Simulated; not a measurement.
**MgO2: what a guessed cell relaxes into**

Where does this trial cell of MgO2 go when cell and atoms are let free?

Method: DFT PBE, scalar-relativistic, plane waves, PAW.

**1. The starting structure**

The structure is orthorhombic, space group Cmcm (No. 63). Conventional cell: a = 3.868 Å, b = 4.792 Å, c = 8.315 Å, α = 90.00°, β = 90.00°, γ = 90.00°. Mg (site symmetry 2/m) is surrounded by 2 O at 2.03 Å. O (site symmetry m) is surrounded by 1 O at 1.37 Å.

Coordinates:

```xyz
6
Lattice="1.9341 -2.3959 0.0000 1.9341 2.3959 0.0000 0.0000 0.0000 8.3146" Properties=species:S:1:pos:R:3 pbc="T T T"
Mg    0.0000    0.0000    0.0000
Mg    0.0000    0.0000    4.1573
O     1.9341   -0.9154    5.5509
O     1.9341    0.9154    1.3936
O     1.9341   -0.9154    6.9209
O     1.9341    0.9154    2.7637
```

The cell is invented: random cell by space group and Wyckoff sites (Cmcm, No. 63). Its size is a rough estimate.

**2. The guess as it stands, on a coarse mesh**

Contents of input.yaml:

```yaml
crystal:
  lattice:
    - [1.93411234, -2.39587651, 0.0]
    - [1.93411234, 2.39587651, 0.0]
    - [0.0, 0.0, 8.31459015]
  atoms:
    - { symbol: Mg, position: [0.0, 0.0, 0.0] }
    - { symbol: Mg, position: [0.0, 0.0, 0.5] }
    - { symbol: O, position: [0.69103134, 0.30896866, 0.66761392] }
    - { symbol: O, position: [0.30896866, 0.69103134, 0.16761392] }
    - { symbol: O, position: [0.69103134, 0.30896866, 0.83238608] }
    - { symbol: O, position: [0.30896866, 0.69103134, 0.33238608] }
basis:
  ecutwfc: 420
kpoints:
  mp_grid: { grid: [6, 6, 2] }
hamiltonian:
  xc: pbe
scf:
  occupations: { method: gaussian, width: 0.1 }
  lower_state_search: "off"
output:
  forces: true
  stress: true
  eigenvalues: true
```

Run with:

```
> dft run input.yaml --threads 1 --pin off --max-ram 2560MiB --backend cpu --events-out ev --progress --plain --runs-dir out
```

Output, cut to the lines that bear on the results:

```text
[...]
SCF converged after 6 iterations
Free energy (F): -6113.389510 eV
[...]
E sigma→0 (E₀):  -6113.387714 eV
Entropy (-TS):   -0.003593 eV (-0.599 meV/atom)
Fermi energy:    5.449082 eV
[...]
--- Forces (eV/Å), atoms counted from 1 ---
  atom   1  Mg     0.00000000     0.00000000    -0.00000000
  atom   2  Mg     0.00000000     0.00000000     0.00000000
  atom   3  O     -0.00000000     0.23706273    -4.20583304
  atom   4  O      0.00000000    -0.23706273    -4.20583304
  atom   5  O     -0.00000000     0.23706273     4.20583304
  atom   6  O      0.00000000    -0.23706273     4.20583304
[...]
--- Stress (GPa, compression-positive) ---
       -9.761182       0.000000       0.000000
        0.000000       5.877872       0.000000
        0.000000       0.000000     -15.506759
  P = ⅓ Tr σ = -6.4634 GPa (-64.634 kbar)
--- Band table (eV; the first three rows and the last of 26) ---
  k-point 0: bands = ["-70.5627", "-70.5627", "-37.3792", "-37.3791", "-37.3373", "-37.3373", "-37.2163", "-37.2154", "-17.4942", "-17.4064", "-10.1991", "-9.6150", "-3.2099", "-1.6433", "0.7271", "0.8916", "0.9556", "1.0976", "4.8980", "5.1328", "5.2991", "5.3759", "5.3941", "7.4843", [...]
[...]
```

It took 4.2 s on 1 thread of Intel Xeon at 2.50GHz (Skylake/Cascade Lake), shared host; peak memory 0.36 GiB.

The probe gives pressure -6.5 GPa, largest force 4.21 eV/Å, gap on this mesh none (metal). A cheap, loose relaxation comes first.

**3. Spin check on a coarse mesh**

Contents of input.yaml:

```yaml
crystal:
  lattice:
    - [1.93411234, -2.39587651, 0.0]
    - [1.93411234, 2.39587651, 0.0]
    - [0.0, 0.0, 8.31459015]
  atoms:
    - { symbol: Mg, position: [0.0, 0.0, 0.0] }
    - { symbol: Mg, position: [0.0, 0.0, 0.5] }
    - { symbol: O, position: [0.69103134, 0.30896866, 0.66761392], spin: 1.0 }
    - { symbol: O, position: [0.30896866, 0.69103134, 0.16761392], spin: 1.0 }
    - { symbol: O, position: [0.69103134, 0.30896866, 0.83238608], spin: 1.0 }
    - { symbol: O, position: [0.30896866, 0.69103134, 0.33238608], spin: 1.0 }
basis:
  ecutwfc: 420
kpoints:
  mp_grid: { grid: [6, 6, 2] }
hamiltonian:
  xc: pbe
scf:
  occupations: { method: gaussian, width: 0.1 }
  lower_state_search: "off"
output:
  forces: true
  stress: true
  eigenvalues: true
  populations: true
magnetization:
  spin_polarized: true
```

Run with:

```
> dft run input.yaml --threads 1 --pin off --max-ram 2560MiB --backend cpu --events-out ev --progress --plain --runs-dir out
```

Output, cut to the lines that bear on the results:

```text
[...]
SCF converged after 16 iterations
Magnetization: 0.0000 μB (22.0000 up, 22.0000 down)
Absolute magnetization: 0.0000 μB (∫|ρ↑−ρ↓|, with the PAW one-centre terms)
Spin contamination: 0.0000 ħ² per cell (⟨S²⟩ above its minimum at these occupations)
[...]
        0.000000       0.000000     -15.505919
  P = ⅓ Tr σ = -6.4632 GPa (-64.632 kbar)
--- Band table (eV; the first three rows and the last of 52) ---
[...]
--- Löwdin populations: 6 sites ---
  site symbol       q [e]    m [muB]
     0     Mg      8.4975    -0.0000
     1     Mg      8.4975    -0.0000
     2      O      6.6497     0.0000
     3      O      6.6497     0.0000
     4      O      6.6497     0.0000
     5      O      6.6497     0.0000
  spilling = 0.009228 (of n_electrons = 44.000000)
```

It took 20 s on 1 thread of Intel Xeon at 2.50GHz (Skylake/Cascade Lake), shared host; peak memory 0.4 GiB.

Site by site:

| atom | Löwdin electrons |
| --- | --- |
| Mg1 | 8.50 |
| Mg2 | 8.50 |
| O3 | 6.65 |
| O4 | 6.65 |
| O5 | 6.65 |
| O6 | 6.65 |

The Löwdin counts miss 0.41 of the 44 electrons, which the atomic orbitals do not span, so they are no charges.

The same cell is solved with trial moments on O. The largest site moment that stays is 0.00 μB and the cell's total 0.00 μB. The workflow keeps spin only above 0.25 μB on a site, so the next run goes without spin.

**4. Coarse relaxation**

Contents of input.yaml:

```yaml
crystal:
  lattice:
    - [1.93411234, -2.39587651, 0.0]
    - [1.93411234, 2.39587651, 0.0]
    - [0.0, 0.0, 8.31459015]
  atoms:
    - { symbol: Mg, position: [0.0, 0.0, 0.0] }
    - { symbol: Mg, position: [0.0, 0.0, 0.5] }
    - { symbol: O, position: [0.69103134, 0.30896866, 0.66761392] }
    - { symbol: O, position: [0.30896866, 0.69103134, 0.16761392] }
    - { symbol: O, position: [0.69103134, 0.30896866, 0.83238608] }
    - { symbol: O, position: [0.30896866, 0.69103134, 0.33238608] }
basis:
  ecutwfc: 420
kpoints:
  mp_grid: { grid: [6, 6, 2] }
hamiltonian:
  xc: pbe
scf:
  occupations: { method: gaussian, width: 0.1 }
  lower_state_search: "off"
output:
  forces: true
  stress: true
  eigenvalues: true
relax:
  adjacent_minimum: "off"
  f_tol: 0.04
  max_steps: 70
  cell: { stress_tol: 0.4 }
```

Run with:

```
> dft run input.yaml --threads 1 --pin off --max-ram 2560MiB --backend cpu --events-out ev --progress --plain --runs-dir out
```

Output:

```text
Warning: RAYON_NUM_THREADS=1 ignored (pool sized by the plan → 1); use --threads N
Engine: dft, x86_64-unknown-linux-gnu
Pseudopotentials: kind: paw
Pseudopotential: Mg, paw, valence charge 10, recommended cutoff 420 eV (normal), Mg.paw
Pseudopotential: O, paw, valence charge 6, recommended cutoff 420 eV (normal), O.paw
Functional definition: PBE
  parameter kappa = 0.804
  parameter beta = 0.06672455060314922
  exchange = pbe_x(kappa = kappa, mu = beta*pi^2/3)
  correlation = pbe_c(beta = beta)
Crystal: 6 atoms, lattice volume = 77.058 Å³
Basis set: ecut = 420 eV, 1513 PW (Γ), exchange–correlation on 48×48×120 points (8 copies of the dense FFT grid, shifted against one another)
Bands: 28, of which v1, the nominal top of the filled ones, is band 22 counted from 1 (21 counted from 0)
Symmetry: 8 space group operations
Space group: Cmcm (ITA 63), of the structure as read, at distance tolerance 4.3e-5 Å
k-points: 26 of 72
Non-local potential: Mg, projectors of the file, l = 0: 3, l = 1: 2, l = 2: 1
Non-local potential: O, projectors of the file, l = 0: 2, l = 1: 2, l = 2: 1
PAW form: soft (Blöchl's): semilocal exchange-correlation on the pseudo side does not see the compensation charge
PAW one-centre angular grid: Mg, 110 points (default); XC on 64 Gauss nodes
PAW one-centre angular grid: O, 110 points (default); XC on 64 Gauss nodes
Initial density: superposition of atomic densities (neutral atoms: chi_scale 0, normalization atom), corrected by the library's trained network
Initial wavefunctions: pseudopotential atomic-orbital guess
Functional: x = pbe(κ = 0.804, μ = 0.2195149727645171), c = pbe(β = 0.06672455060314922)
SCF iter   1: F=—  HF=-6113.384306 eV  |F-HF|=—  |Δ(HF+E_count)|=         —  Δρ=4.96e-3  dr2=7.82e-3  ethr=1.77e-3  ⟨swp⟩=5.3  Hψ=3189  notcnv=0
preconditioner: auto → LDOS  [insulator: Δε(μ)=1.048 eV  Ē_g=13.752 eV  σ=0.100 eV  W_gap=0.79  n_scr=18 (ndim 8)  ℏωp=22.4 eV  f_vac=0.060  D(μ)=0.71/eV (n_scr^D=2)  ε∞_Penn≈3.6  β→1.0]
SCF iter   2: F=—  HF=-6113.390454 eV  |F-HF|=—  |Δ(HF+E_count)|=   6.15e-3  Δρ=2.38e-3  dr2=3.49e-3  ethr=1.78e-5  ⟨swp⟩=2.0  Hψ=1402  notcnv=0  defer=38
SCF iter   3: F=—  HF=-6113.389704 eV  |F-HF|=—  |Δ(HF+E_count)|=   7.50e-4  Δρ=9.92e-4  dr2=7.25e-4  ethr=7.93e-6  ⟨swp⟩=2.0  Hψ=1030  notcnv=0  defer=38
SCF iter   4: F=—  HF=-6113.389579 eV  |F-HF|=—  |Δ(HF+E_count)|=   1.25e-4  Δρ=2.86e-4  dr2=4.96e-5  ethr=1.65e-6  ⟨swp⟩=2.0  Hψ=918  notcnv=0  defer=38
SCF iter   5: F=—  HF=-6113.389510 eV  |F-HF|=—  |Δ(HF+E_count)|=   6.83e-5  Δρ=4.49e-5  dr2=1.59e-6  ethr=1.13e-7  ⟨swp⟩=2.0  Hψ=938  notcnv=0  defer=38
SCF iter   6: F=-6113.389510 eV  HF=-6113.389510 eV  |F-HF|=8.10e-9  |Δ(HF+E_count)|=   2.11e-8  Δρ=5.21e-6  dr2=1.53e-8  ethr=2.27e-10  ⟨swp⟩=7.0  Hψ=3343  notcnv=0
SCF 1 converged in 6 iterations: F = -6113.389510 eV  dr2 = 1.53e-8
relax step   1: F+E_penalty+E_count = -6113.38951045 eV  Δ(F+E_penalty+E_count) = +0.000e0 eV  max|allowed force component| = 4.206e0 eV/Å  Δτ_max = 0.0000 Å  P = -6.463 GPa  Ω = 77.058 Å³  (6 SCF iters, dr2 threshold 1.00e-7 eV, accepted)
Crystal: 6 atoms, lattice volume = 73.773 Å³
Basis set: ecut = 420 eV, 1445 PW (Γ), exchange–correlation on 48×48×120 points (8 copies of the dense FFT grid, shifted against one another)
Initial density: handed on by an earlier stage of this run
Initial wavefunctions: those handed on with the density
iter 1 solved again at ethr=3.38e-4 eV; its pass at ethr=3.10e-3 eV (dr2=1.49e-1 eV) is discarded
SCF iter   1: F=—  HF=-6114.705567 eV  |F-HF|=—  |Δ(HF+E_count)|=         —  Δρ=3.09e-2  dr2=1.49e-1  ethr=3.38e-4  ⟨swp⟩=1.0  Hψ=3550  notcnv=0
preconditioner: auto → Resta (q_TF=auto, 2.503 Å⁻¹)  ε∞=3.7  [insulator: Δε(μ)=0.848 eV  Ē_g=14.002 eV  σ=0.100 eV  W_gap=1.00  n_scr=18 (ndim 8)  ℏωp=22.9 eV  f_vac=0.048  D(μ)=0.00/eV (n_scr^D=0)  ε∞_Penn≈3.7]
SCF iter   2: F=—  HF=-6114.692983 eV  |F-HF|=—  |Δ(HF+E_count)|=   1.26e-2  Δρ=1.45e-2  dr2=2.92e-2  ethr=3.38e-4  ⟨swp⟩=2.9  Hψ=1135  notcnv=0
SCF iter   3: F=—  HF=-6114.697611 eV  |F-HF|=—  |Δ(HF+E_count)|=   4.63e-3  Δρ=2.87e-3  dr2=2.44e-3  ethr=6.65e-5  ⟨swp⟩=2.3  Hψ=979  notcnv=0
SCF iter   4: F=—  HF=-6114.698113 eV  |F-HF|=—  |Δ(HF+E_count)|=   5.02e-4  Δρ=6.65e-4  dr2=3.64e-4  ethr=5.54e-6  ⟨swp⟩=2.2  Hψ=996  notcnv=0
SCF iter   5: F=—  HF=-6114.698248 eV  |F-HF|=—  |Δ(HF+E_count)|=   1.36e-4  Δρ=1.82e-4  dr2=2.41e-5  ethr=8.27e-7  ⟨swp⟩=2.0  Hψ=987  notcnv=0
SCF iter   6: F=-6114.698281 eV  HF=-6114.698280 eV  |F-HF|=8.56e-7  |Δ(HF+E_count)|=   3.19e-5  Δρ=2.26e-5  dr2=3.33e-7  ethr=1.36e-9  ⟨swp⟩=5.1  Hψ=3573  notcnv=0
SCF 2 converged in 6 iterations: F = -6114.698281 eV  dr2 = 3.33e-7
relax step   2: F+E_penalty+E_count = -6114.69828110 eV  Δ(F+E_penalty+E_count) = -1.309e0 eV  max|allowed force component| = 2.930e0 eV/Å  Δτ_max = 0.0665 Å  P = -6.959 GPa  Ω = 73.773 Å³  energy of the carried Pulay correction = +1.371e-2 eV  (6 SCF iters, dr2 threshold 6.00e-7 eV, accepted)
Crystal: 6 atoms, lattice volume = 68.262 Å³
Basis set: ecut = 420 eV, 1307 PW (Γ), exchange–correlation on 48×48×120 points (8 copies of the dense FFT grid, shifted against one another)
iter 1 solved again at ethr=6.35e-4 eV; its pass at ethr=3.10e-3 eV (dr2=2.79e-1 eV) is discarded
SCF iter   1: F=—  HF=-6115.960962 eV  |F-HF|=—  |Δ(HF+E_count)|=         —  Δρ=3.96e-2  dr2=2.79e-1  ethr=6.35e-4  ⟨swp⟩=1.0  Hψ=3567  notcnv=0
preconditioner: auto → Resta (q_TF=auto, 2.536 Å⁻¹)  ε∞=3.7  [insulator: Δε(μ)=1.556 eV  Ē_g=14.454 eV  σ=0.100 eV  W_gap=1.00  n_scr=20 (ndim 8)  ℏωp=23.8 eV  f_vac=0.039  D(μ)=0.00/eV (n_scr^D=0)  ε∞_Penn≈3.7]
SCF iter   2: F=—  HF=-6115.921429 eV  |F-HF|=—  |Δ(HF+E_count)|=   3.95e-2  Δρ=1.83e-2  dr2=5.04e-2  ethr=6.34e-4  ⟨swp⟩=2.4  Hψ=1071  notcnv=0
SCF iter   3: F=—  HF=-6115.924372 eV  |F-HF|=—  |Δ(HF+E_count)|=   2.94e-3  Δρ=4.03e-3  dr2=4.69e-3  ethr=1.15e-4  ⟨swp⟩=2.3  Hψ=1007  notcnv=0
SCF iter   4: F=—  HF=-6115.925113 eV  |F-HF|=—  |Δ(HF+E_count)|=   7.41e-4  Δρ=8.25e-4  dr2=5.75e-4  ethr=1.07e-5  ⟨swp⟩=2.3  Hψ=978  notcnv=0
SCF iter   5: F=—  HF=-6115.925318 eV  |F-HF|=—  |Δ(HF+E_count)|=   2.05e-4  Δρ=2.43e-4  dr2=3.19e-5  ethr=1.31e-6  ⟨swp⟩=2.8  Hψ=1149  notcnv=0
SCF iter   6: F=-6115.925359 eV  HF=-6115.925358 eV  |F-HF|=9.54e-7  |Δ(HF+E_count)|=   3.94e-5  Δρ=2.95e-5  dr2=4.20e-7  ethr=1.36e-9  ⟨swp⟩=5.4  Hψ=3669  notcnv=0
SCF 3 converged in 6 iterations: F = -6115.925359 eV  dr2 = 4.20e-7
relax step   3: F+E_penalty+E_count = -6115.92535861 eV  Δ(F+E_penalty+E_count) = -1.227e0 eV  max|allowed force component| = 1.526e0 eV/Å  Δτ_max = 0.0840 Å  P = -5.431 GPa  Ω = 68.262 Å³  energy of the carried Pulay correction = +3.811e-2 eV  (6 SCF iters, dr2 threshold 6.00e-7 eV, accepted)
[... from here on, the SCF cycles and remarks between the steps are left out ...]
relax step   4: F+E_penalty+E_count = -6116.70475342 eV  Δ(F+E_penalty+E_count) = -7.794e-1 eV  max|allowed force component| = 5.819e-1 eV/Å  Δτ_max = 0.0808 Å  P = -2.616 GPa  Ω = 63.705 Å³  energy of the carried Pulay correction = +5.973e-2 eV  (6 SCF iters, dr2 threshold 6.00e-7 eV, accepted)
relax step   5: F+E_penalty+E_count = -6116.97410781 eV  Δ(F+E_penalty+E_count) = -2.694e-1 eV  max|allowed force component| = 1.885e-1 eV/Å  Δτ_max = 0.0268 Å  P = -0.923 GPa  Ω = 61.993 Å³  energy of the carried Pulay correction = +6.822e-2 eV  (6 SCF iters, dr2 threshold 6.00e-7 eV, accepted)
relax step   6: F+E_penalty+E_count = -6116.99750297 eV  Δ(F+E_penalty+E_count) = -2.340e-2 eV  max|allowed force component| = 8.061e-2 eV/Å  Δτ_max = 0.0132 Å  P = +0.115 GPa  Ω = 61.466 Å³  energy of the carried Pulay correction = +7.088e-2 eV  (5 SCF iters, dr2 threshold 6.00e-7 eV, accepted)
relax step   7: F+E_penalty+E_count = -6116.99920253 eV  Δ(F+E_penalty+E_count) = -1.700e-3 eV  max|allowed force component| = 1.458e-2 eV/Å  Δτ_max = 0.0016 Å  P = -0.130 GPa  Ω = 61.484 Å³  energy of the carried Pulay correction = +7.079e-2 eV  (5 SCF iters, dr2 threshold 6.00e-7 eV, accepted)
relax step   8: F+E_penalty+E_count = -6117.05438491 eV  Δ(F+E_penalty+E_count) = -5.518e-2 eV  max|allowed force component| = 1.611e-2 eV/Å  Δτ_max = 0.0000 Å  P = +0.741 GPa  Ω = 61.484 Å³  stress off target by 3.48e0 GPa  SCF on the basis re-selected at this cell (its energy is not comparable with the rows above)  (5 SCF iters)
relax step   9: F+E_penalty+E_count = -6117.06682456 eV  Δ(F+E_penalty+E_count) = -1.244e-2 eV  max|allowed force component| = 2.240e-3 eV/Å  Δτ_max = 0.0130 Å  P = +0.227 GPa  Ω = 61.808 Å³  energy of the carried Pulay correction = -2.272e-3 eV  (5 SCF iters, dr2 threshold 6.00e-7 eV, accepted)
relax step  10: F+E_penalty+E_count = -6117.06646958 eV  Δ(F+E_penalty+E_count) = +3.550e-4 eV  max|allowed force component| = 3.253e-3 eV/Å  Δτ_max = 0.0020 Å  P = -0.016 GPa  Ω = 61.930 Å³  energy of the carried Pulay correction = -2.994e-3 eV  (4 SCF iters, dr2 threshold 6.00e-7 eV, accepted)
iter 1 solved again at ethr=4.28e-8 eV; its pass at ethr=3.10e-3 eV (dr2=1.88e-5 eV) is discarded
SCF iter   1: F=—  HF=-6117.070173 eV  |F-HF|=—  |Δ(HF+E_count)|=         —  Δρ=2.45e-4  dr2=3.93e-6  ethr=4.28e-8  ⟨swp⟩=3.0  Hψ=5117  notcnv=0
preconditioner: auto → Resta (q_TF=auto, 2.577 Å⁻¹)  ε∞=3.7  [insulator: Δε(μ)=2.302 eV  Ē_g=15.194 eV  σ=0.100 eV  W_gap=1.00  n_scr=22 (ndim 8)  ℏωp=25.0 eV  f_vac=0.043  D(μ)=0.00/eV (n_scr^D=0)  ε∞_Penn≈3.7]
SCF iter   2: F=—  HF=-6117.070205 eV  |F-HF|=—  |Δ(HF+E_count)|=   3.18e-5  Δρ=1.26e-4  dr2=1.06e-6  ethr=8.94e-9  ⟨swp⟩=2.4  Hψ=1070  notcnv=0
SCF iter   3: F=—  HF=-6117.070241 eV  |F-HF|=—  |Δ(HF+E_count)|=   3.58e-5  Δρ=1.44e-5  dr2=5.26e-8  ethr=2.41e-9  ⟨swp⟩=2.0  Hψ=1082  notcnv=0
SCF iter   4: F=—  HF=-6117.070241 eV  |F-HF|=—  |Δ(HF+E_count)|=   1.19e-7  Δρ=2.65e-6  dr2=3.92e-9  ethr=1.20e-10  ⟨swp⟩=2.0  Hψ=1055  notcnv=0
SCF iter   5: F=-6117.070241 eV  HF=-6117.070241 eV  |F-HF|=9.09e-11  |Δ(HF+E_count)|=   8.73e-9  Δρ=5.78e-7  dr2=1.44e-10  ethr=8.73e-12  ⟨swp⟩=4.1  Hψ=2357  notcnv=0
SCF 11 converged in 5 iterations: F = -6117.070241 eV  dr2 = 1.44e-10
relax step  11: F+E_penalty+E_count = -6117.07024108 eV  Δ(F+E_penalty+E_count) = -3.772e-3 eV  max|allowed force component| = 3.863e-3 eV/Å  Δτ_max = 0.0000 Å  P = +0.080 GPa  Ω = 61.930 Å³  stress off target by 3.33e-1 GPa  SCF on the basis re-selected at this cell (its energy is not comparable with the rows above)  (5 SCF iters)
basis re-selected at this cell: Δ(F+E_penalty+E_count) = -3.772e-3 eV, ΔP = +0.096 GPa vs the last step (what re-selecting the basis moved, of the pressure what is left beyond the Pulay correction that the steps carried, after the strain that the cell walked since its last selection, with what the two solves' SCF thresholds leave and, on support functions, any second-order correction that the steps lacked; it is no measure of the basis error at this ecutwfc). This SCF's stress stands 3.33e-1 GPa from its target on what of the cell is left free (relax.cell.stress_tol is 4.00e-1 GPa) and its largest allowed force component is 3.86e-3 eV/Å (relax.f_tol is 4.00e-2 eV/Å): within both
SCF converged after 5 iterations
Free energy (F): -6117.070241 eV
Harris-Foulkes:  -6117.070241 eV  (|F-HF|=9.09e-11)
Internal energy: -6117.070241 eV  (E = F + TS)
E sigma→0 (E₀):  -6117.070241 eV
Fermi energy:    7.627863 eV
--- Per-component energies (eV) ---
  E_band       = -707.245855
  E_kinetic    = 853.157387
  E_local      = -4283.306265  (includes V_loc(G=0)·N_el)
  E_nonlocal   = 383.129541
  E_hartree    = 1493.898221
  E_xc         = -353.890396
  E_vxc        = -452.351039  (∫ρ·V_xc dr)
  E_paw        = -1215.109198  (= ΣΔE_a)
  E_vpaw       = -195.682292  (= ΣTr[D̂ρ^β])
  E_aug_tail   = 0.009822  (compensation charges beyond the density's cutoff)
  E_ewald      = -2994.959353
  E_smearing   = -0.000000  (= −TS)
  E_closure    = 0.000000  (closes the sum)
  Σ components = -6117.070241   (vs F -6117.070241, Δ=0.00e0)
--- Forces (eV/Å), atoms counted from 1 ---
  atom   1  Mg     0.00000000     0.00000000    -0.00000000
  atom   2  Mg     0.00000000     0.00000000     0.00000000
  atom   3  O     -0.00000000    -0.00066669     0.00386317
  atom   4  O      0.00000000     0.00066669     0.00386317
  atom   5  O     -0.00000000    -0.00066669    -0.00386317
  atom   6  O      0.00000000     0.00066669    -0.00386317
  max |Σ_I F_I| component: 1.04e-17 eV/Å
--- Stress (GPa, compression-positive) ---
       -0.068077       0.000000      -0.000000
        0.000000       0.333067      -0.000000
       -0.000000      -0.000000      -0.024220
  P = ⅓ Tr σ = 0.0803 GPa (0.803 kbar)
--- Band table (eV; the first three rows and the last of 26) ---
  k-point 0: bands = ["-67.0748", "-67.0746", "-33.8526", "-33.8458", "-33.8134", "-33.8130", "-33.8128", "-33.8123", "-14.8358", "-14.3383", "-9.7263", "-8.1306", "-1.1917", "1.5170", "2.6452", "2.6551", "3.1446", "3.1586", "5.6812", "5.6888", "6.4625", "6.4763", "8.7792", "11.1549", "11.4097", "11.6333", "15.9329", "18.6279"]
  k-point 1: bands = ["-67.0747", "-67.0747", "-33.8492", "-33.8492", "-33.8132", "-33.8132", "-33.8125", "-33.8125", "-14.6088", "-14.6088", "-8.9717", "-8.9717", "0.1204", "0.1204", "2.8666", "2.8666", "2.8784", "2.8784", "6.0959", "6.0959", "6.1075", "6.1075", "9.7050", "9.7050", "12.2425", "12.2425", "16.0959", "16.0959"]
  k-point 2: bands = ["-67.0742", "-67.0740", "-33.8509", "-33.8444", "-33.8217", "-33.8210", "-33.8151", "-33.8147", "-14.7235", "-14.2960", "-9.5482", "-8.1564", "-1.0693", "1.2557", "2.2170", "2.5226", "2.5922", "3.0715", "5.2645", "5.5636", "5.8638", "6.4436", "9.2210", "11.3758", "12.1338", "12.6160", "16.4387", "18.6283"]
  k-point 25: bands = ["-67.0724", "-67.0724", "-33.8485", "-33.8485", "-33.8423", "-33.8423", "-33.8202", "-33.8202", "-14.2651", "-14.2651", "-8.6137", "-8.6137", "0.1407", "0.1407", "0.7465", "0.7465", "2.4305", "2.4305", "4.8334", "4.8334", "5.8112", "5.8112", "10.3102", "10.3102", "14.9240", "14.9240", "17.4787", "17.4787"]
--- Relaxed structure (9 steps of the walk, 9 accepted, 2 SCFs on fresh bases) ---
  F+E_penalty+E_count = -6117.07024108 eV   max|allowed force component| = 3.863e-3 eV/Å   (the final SCF, on the basis selected at the relaxed cell)
  cell:  # Å, volume = 61.9303 Å³
    - [1.5989836665149215, -2.7608023088257783, 0.0]
    - [1.5989836665149215, 2.7608023088257783, 0.0]
    - [0.0, 0.0, 7.0144511159774385]
  atoms:
    - { symbol: Mg, position: [-2.4134848196284363e-19, 2.4134848196284363e-19, -4.172721552551347e-19] }
    - { symbol: Mg, position: [-2.4134848196284363e-19, 2.4134848196284363e-19, 0.5] }
    - { symbol: O, position: [0.6663422374135508, 0.33365776258644914, 0.6438304387718116] }
    - { symbol: O, position: [0.33365776258644914, 0.6663422374135508, 0.14383043877181168] }
    - { symbol: O, position: [0.6663422374135508, 0.33365776258644914, 0.8561695612281884] }
    - { symbol: O, position: [0.33365776258644914, 0.6663422374135508, 0.3561695612281883] }
```

Wall time 59 s (1 thread of Intel Xeon at 2.50GHz (Skylake/Cascade Lake), shared host); peak memory 0.38 GiB.

The steps of the relaxation:

```csv
step,E - E(step 1) (eV/cell),largest force component (eV/Å),pressure (GPa),volume (Å³)
1,0.0000,4.2058,-6.46,77.06
2,-1.3088,2.9304,-6.96,73.77
3,-2.5358,1.5260,-5.43,68.26
4,-3.3152,0.5819,-2.62,63.71
5,-3.5846,0.1885,-0.92,61.99
6,-3.6080,0.0806,0.11,61.47
7,-3.6097,0.0146,-0.13,61.48
8,-3.6649,0.0161,0.74,61.48
9,-3.6773,0.0022,0.23,61.81
10,-3.6770,0.0033,-0.02,61.93
11,-3.6807,0.0039,0.08,61.93
```

Step 1 is the start. Steps 8, 11 each repeat the geometry before them on a plane-wave basis chosen anew, so the energy can jump there without any move.

Lengths and angles in the start's conventional setting:

|  | before | after | change |
| --- | --- | --- | --- |
| a (Å) | 3.868 | 3.198 | -17.3 % |
| b (Å) | 4.792 | 5.522 | +15.2 % |
| c (Å) | 8.315 | 7.014 | -15.6 % |
| volume (Å³/atom) | 12.84 | 10.32 | -19.6 % |
| shortest distance (Å) | 1.370 | 1.489 | +8.7 % |
| space group (0.01 Å) | Cmcm | Cmcm | same |

Forces and stress were held to the start's 8 operations: a distortion of lower symmetry was not tested.

(Continued in part 2 of 3.)
